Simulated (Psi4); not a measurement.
# SCAN/cc-pVTZ (density fitting with def2-universal-jkfit, sweep point 6) run of GeHCl3 (SMILES [Cl][GeH]([Cl])[Cl])

Aim: the vertical singlet–triplet gap of GeHCl3 at SCAN/cc-pVTZ (density fitting with def2-universal-jkfit, sweep point 6), from 2 runs. 

The results are computed with Psi4 1.11.

2 further runs of the same task are left out: 1 that didn't finish, 1 set aside as unsound or not needed. Runs told in other sessions of the task aren't counted.

## 1. The molecule

GeHCl3 has 5 atoms, charge 0, and is taken as a singlet. As SMILES, `[Cl][GeH]([Cl])[Cl]`. The shape is that of a PBE0-D4/def2-TZVP optimisation.

Bond lengths: Cl1–Ge2 2.126 Å, Ge2–Cl3 2.126 Å, Ge2–Cl4 2.126 Å, Ge2–H5 1.525 Å. Angles: Cl1–Ge2–Cl3 108.5°, Cl1–Ge2–Cl4 108.5°, Cl3–Ge2–Cl4 108.5°, Cl1–Ge2–H5 110.4°, Cl3–Ge2–H5 110.5°, Cl4–Ge2–H5 110.5°.

## 2. The energy at SCAN/cc-pVTZ (density fitting with def2-universal-jkfit, sweep point 6)

File calc.py:

```python
import psi4

psi4.set_memory(1600000000)
psi4.set_num_threads(1)
psi4.core.set_output_file('cl3geh.out', False)

molecule = psi4.geometry("""
Cl    -1.177700    -0.012800     1.700700
Ge     0.102400     0.090600     0.006200
Cl     1.117900    -1.767600    -0.185300
Cl    -1.095100     0.385600    -1.725800
H      1.102600     1.230700     0.163000
symmetry c1
""")

psi4.set_options({
    'puream': True,
    'scf_type': 'df',
    'dft_radial_points': 99,
    'dft_spherical_points': 590,
    'df_basis_scf': 'def2-universal-jkfit',
})

result = psi4.energy('scan/cc-pVTZ')
print(f'scan/cc-pVTZ energy: {result:.10f} Eh')
for k, v in sorted(psi4.core.scalar_variables().items()):
    print(f'{k:45s} {v:18.10f}')
```

Started as:

```bash
python calc.py
```

cl3geh.out:

```text
[...]
  Running in c1 symmetry.
[...]
  Nuclear repulsion =  559.185580250140447
[...]
  Multiplicity = 1
[...]
  Nalpha       = 42
  Nbeta        = 42
[...]
    Number of basis functions: 159
[...]
   @DF-RKS iter   1: -3457.44333901993332   -1.74775e+00   1.39270e-02 ADIIS/DIIS
[...]
   @DF-RKS iter   9: -3458.70650234996401   -2.67164e-08   4.62223e-07 DIIS
[...]
    Orbital Energies [Eh]
    ---------------------
    Doubly Occupied:
       1A   -398.355283     2A   -101.267883     3A   -101.267868
       4A   -101.267835     5A    -49.719938     6A    -44.200361
       7A    -44.200360     8A    -44.198778     9A     -9.390717
      10A     -9.390702    11A     -9.390672    12A     -7.135213
      13A     -7.135198    14A     -7.135170    15A     -7.128873
      16A     -7.128857    17A     -7.128826    18A     -7.128786
      19A     -7.128773    20A     -7.128741    21A     -6.258778
      22A     -4.407026    23A     -4.407025    24A     -4.402753
      25A     -1.219274    26A     -1.219271    27A     -1.215435
      28A     -1.214551    29A     -1.214548    30A     -0.830194
      31A     -0.794993    32A     -0.794967    33A     -0.542077
      34A     -0.404929    35A     -0.402102    36A     -0.402082
[...]
  @DF-RKS Final Energy: -3458.70650234996401
   => Energetics <=
    Nuclear Repulsion Energy =            559.1855802501404469
    One-Electron Energy =               -5916.2455160803192484
    Two-Electron Energy =                2062.8858879943827560
    DFT Exchange-Correlation Energy =    -164.5324545141681085
    Empirical Dispersion Energy =           0.0000000000000000
    VV10 Nonlocal Energy =                  0.0000000000000000
    Total Energy =                      -3458.7065023499640120
[...]
 Multipole Moments:
 ------------------------------------------------------------------------------------
     Multipole            Electronic (a.u.)      Nuclear  (a.u.)        Total (a.u.)
 ------------------------------------------------------------------------------------
 L = 1.  Multiply by 2.5417464519 to convert [e a0] to [Debye]
 Dipole X            :          1.2128158           -0.8405712            0.3722446
 Dipole Y            :          1.3824630           -0.9581349            0.4243280
 Dipole Z            :          0.1902079           -0.1315090            0.0586989
 Magnitude           :                                                    0.5675085
[...]
```

On the terminal:

```text
scan/cc-pVTZ energy: -3458.7065023500 Eh
CURRENT ENERGY                                  -3458.7065023500
CURRENT REFERENCE ENERGY                        -3458.7065023500
DD SOLVATION ENERGY                                 0.0000000000
DFT FUNCTIONAL TOTAL ENERGY                     -3458.7065023500
DFT TOTAL ENERGY                                -3458.7065023500
DFT VV10 ENERGY                                     0.0000000000
DFT XC ENERGY                                    -164.5324545142
GRID ELECTRONS ALPHA                               42.0000006904
GRID ELECTRONS BETA                                42.0000006904
GRID ELECTRONS TOTAL                               84.0000013808
NUCLEAR REPULSION ENERGY                          559.1855802501
ONE-ELECTRON ENERGY                             -5916.2455160803
PCM POLARIZATION ENERGY                             0.0000000000
PE ENERGY                                           0.0000000000
SCF ITERATION ENERGY                            -3458.7065023500
SCF ITERATIONS                                      9.0000000000
SCF TOTAL ENERGY                                -3458.7065023500
TWO-ELECTRON ENERGY                              2062.8858879944
XC GRID RADIAL POINTS                              99.0000000000
XC GRID SPHERICAL POINTS                          590.0000000000
XC GRID TOTAL POINTS                           273866.0000000000
```

Wall time 55 s (1 thread of Intel Xeon Platinum 8223CL at 3.00GHz (Skylake/Cascade Lake), shared host); peak memory 1.6 GiB.

## 3. The triplet at the same level

File job.py:

```python
import psi4

psi4.set_memory(1600000000)
psi4.set_num_threads(1)
psi4.set_output_file('psi4.out', False)

m = psi4.geometry("""
0 3
Cl    -1.177700    -0.012800     1.700700
Ge     0.102400     0.090600     0.006200
Cl     1.117900    -1.767600    -0.185300
Cl    -1.095100     0.385600    -1.725800
H      1.102600     1.230700     0.163000
symmetry c1
""")

psi4.set_options({
    'basis': 'cc-pVTZ',
    'reference': 'uks',
    'puream': True,
    'scf_type': 'df',
    'dft_radial_points': 99,
    'dft_spherical_points': 590,
    'maxiter': 100,
    'df_basis_scf': 'def2-universal-jkfit',
})

E = psi4.energy("scan")
print(f'total energy {E:.8f} hartree = {E * 27.211386:.5f} eV')
```

Started as:

```bash
python job.py
```

psi4.out:

```text
[...]
  Running in c1 symmetry.
[...]
  Nuclear repulsion =  559.185580250140447
[...]
  Multiplicity = 3
[...]
  Nalpha       = 43
  Nbeta        = 41
[...]
    Number of basis functions: 159
[...]
   @DF-UKS iter   1: -3457.10404130737425   -1.40846e+00   1.43796e-02 DIIS/ADIIS
[...]
   @DF-UKS iter  22: -3458.48957490136218   -2.18138e-08   9.15902e-07 DIIS
[...]
   @S^2 Observed:                2.005842144E+00
[...]
    Orbital Energies [Eh]
    ---------------------
    Alpha Occupied:
       1A   -398.304942     2A   -101.277165     3A   -101.277141
       4A   -101.277134     5A    -49.673201     6A    -44.153910
       7A    -44.153909     8A    -44.152765     9A     -9.399965
      10A     -9.399944    11A     -9.399936    12A     -7.145196
      13A     -7.145174    14A     -7.145168    15A     -7.140963
      16A     -7.140942    17A     -7.140936    18A     -7.136755
      19A     -7.136733    20A     -7.136725    21A     -6.208964
      22A     -4.357735    23A     -4.357732    24A     -4.354173
      25A     -1.174575    26A     -1.174569    27A     -1.171372
      28A     -1.169743    29A     -1.169734    30A     -0.840687
      31A     -0.809351    32A     -0.809332    33A     -0.548094
      34A     -0.410818    35A     -0.408452    36A     -0.408427
[...]
  @DF-UKS Final Energy: -3458.48957490136218
   => Energetics <=
    Nuclear Repulsion Energy =            559.1855802501404469
    One-Electron Energy =               -5917.0850972491407447
    Two-Electron Energy =                2063.9388803731776534
    DFT Exchange-Correlation Energy =    -164.5289382755394456
    Empirical Dispersion Energy =           0.0000000000000000
    VV10 Nonlocal Energy =                  0.0000000000000000
    Total Energy =                      -3458.4895749013621753
  UHF NO Occupations:
  HONO-2 :   41  A 1.9987328
  HONO-1 :   42  A 1.0000000
[...]
 Multipole Moments:
 ------------------------------------------------------------------------------------
     Multipole            Electronic (a.u.)      Nuclear  (a.u.)        Total (a.u.)
 ------------------------------------------------------------------------------------
 L = 1.  Multiply by 2.5417464519 to convert [e a0] to [Debye]
 Dipole X            :          1.0196433           -0.8405712            0.1790721
 Dipole Y            :          1.1620069           -0.9581349            0.2038720
 Dipole Z            :          0.1598592           -0.1315090            0.0283502
 Magnitude           :                                                    0.2728266
[...]
```

Standard output:

```text
total energy -3458.48957490 hartree = -94110.29480 eV
```

It took 2.7 min on 1 thread of Intel Xeon Platinum 8223CL at 3.00GHz (Skylake/Cascade Lake), shared host; peak memory 1.6 GiB.

## 4. What came out

Level: SCAN/cc-pVTZ (density fitting with def2-universal-jkfit, sweep point 6).

| quantity | value |
| --- | --- |
| singlet: total energy | -3458.70650 Eh |
| singlet: dipole moment | 1.44 D |
| singlet: HOMO energy | -8.34 eV |
| singlet: LUMO energy | -2.19 eV |
| singlet: HOMO–LUMO gap | 6.15 eV |
| triplet: total energy | -3458.48957 Eh |
| triplet: dipole moment | 0.69 D |
| triplet: HOMO energy (highest over α and β) | -2.64 eV |
| triplet: ⟨S²⟩ | 2.006 |
| vertical energy of the triplet above the singlet | 5.903 eV |

**Reading.** At this shape the triplet lies 5.90 eV (570 kJ/mol) above the singlet.
